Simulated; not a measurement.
**HfMo3Au3: from a guess to a relaxed structure**

Where does this trial cell of HfMo3Au3 go when cell and atoms are let free?

Computed with an electronic-structure code (DFT PBE, scalar-relativistic, plane waves, PAW, unless a step's input says otherwise).

**1. The system as given**

The structure is cubic, space group Pm-3m (No. 221). Conventional cell: a = 5.166 Å, b = 5.166 Å, c = 5.166 Å, α = 90.00°, β = 90.00°, γ = 90.00°. Hf (site symmetry m-3m) is surrounded by 6 Mo at 2.58 Å. Mo (site symmetry 4/mmm) has 2 Hf at 2.58 Å and 4 Au at 2.58 Å as nearest neighbours. Au (site symmetry 4/mmm) has 4 Mo at 2.58 Å as nearest neighbours.

As a file:

```
Hf Mo Au
1.0
     5.16552    0.00000    0.00000
     0.00000    5.16552    0.00000
     0.00000    0.00000    5.16552
Hf Mo Au
1 3 3
Cartesian
  0.0000 0.0000 0.0000
  2.5828 0.0000 0.0000
  0.0000 2.5828 0.0000
  0.0000 0.0000 2.5828
  0.0000 2.5828 2.5828
  2.5828 0.0000 2.5828
  2.5828 2.5828 0.0000
```

Recipe of the guess: species swapped into a database cell of Ca3PCl3 (Pm-3m, No. 221), with Mo on the Ca sites, Hf on the P sites and Au on the Cl sites. Lengths come from tabulated atomic sizes and are only a guess.

**2. Probe: one point on a coarse mesh**

Input file input.yaml:

```yaml
crystal:
  lattice:
    - [5.16552445, 0.0, 0.0]
    - [0.0, 5.16552445, 0.0]
    - [0.0, 0.0, 5.16552445]
  atoms:
    - { symbol: Hf, position: [0.0, 0.0, 0.0] }
    - { symbol: Mo, position: [0.5, 0.0, 0.0] }
    - { symbol: Mo, position: [0.0, 0.5, 0.0] }
    - { symbol: Mo, position: [0.0, 0.0, 0.5] }
    - { symbol: Au, position: [0.0, 0.5, 0.5] }
    - { symbol: Au, position: [0.5, 0.0, 0.5] }
    - { symbol: Au, position: [0.5, 0.5, 0.0] }
basis:
  ecutwfc: 420
kpoints:
  mp_grid: { grid: [4, 4, 4] }
hamiltonian:
  xc: pbe
scf:
  occupations: { method: gaussian, width: 0.1 }
  lower_state_search: "off"
output:
  forces: true
  stress: true
  eigenvalues: true
```

Launch:

```
$ dft run input.yaml --threads 1 --pin off --max-ram 2048MiB --backend cpu --events-out ev --progress --plain --runs-dir out
```

Log, shortened:

```text
Warning: RAYON_NUM_THREADS=1 ignored (pool sized by the plan → 1); use --threads N
[...]
Pseudopotentials: kind: paw
Pseudopotential: Hf, paw, valence charge 26, recommended cutoff 420 eV (normal), Hf.paw
Pseudopotential: Mo, paw, valence charge 14, recommended cutoff 420 eV (normal), Mo.paw
Pseudopotential: Au, paw, valence charge 19, recommended cutoff 420 eV (normal), Au.paw
Functional definition: PBE
[...]
Crystal: 7 atoms, lattice volume = 137.830 Å³
Basis set: ecut = 420 eV, 2721 PW (Γ), exchange–correlation on 72×72×72 points (8 copies of the dense FFT grid, shifted against one another)
Bands: 75, of which v1, the nominal top of the filled ones, is band 63 counted from 1 (62 counted from 0)
[...]
E sigma→0 (E₀):  -70029.493531 eV
Entropy (-TS):   -0.073305 eV (-10.472 meV/atom)
Fermi energy:    17.371094 eV
[...]
--- Forces (eV/Å), atoms counted from 1 ---
  atom   1  Hf     0.00000000    -0.00000000     0.00000000
  atom   2  Mo     0.00000000     0.00000000     0.00000000
  atom   3  Mo     0.00000000    -0.00000000     0.00000000
  atom   4  Mo     0.00000000    -0.00000000    -0.00000000
  atom   5  Au     0.00000000     0.00000000    -0.00000000
  atom   6  Au     0.00000000    -0.00000000     0.00000000
  atom   7  Au     0.00000000    -0.00000000    -0.00000000
[...]
--- Stress (GPa, compression-positive) ---
       12.477884       0.000000       0.000000
       -0.000000      12.477884       0.000000
        0.000000       0.000000      12.477884
  P = ⅓ Tr σ = 12.4779 GPa (124.779 kbar)
--- Band table (eV; the first three rows and the last of 10) ---
[...]
```

Wall time 5.4 s (1 thread of Intel Xeon Platinum 8375C at 2.90GHz (Ice Lake), shared host); peak memory 0.5 GiB.

Read-out: pressure 12.5 GPa, largest force 0.00 eV/Å, gap on this mesh none (metal). A cheap, loose relaxation comes first.

[end of part 1 of 3]
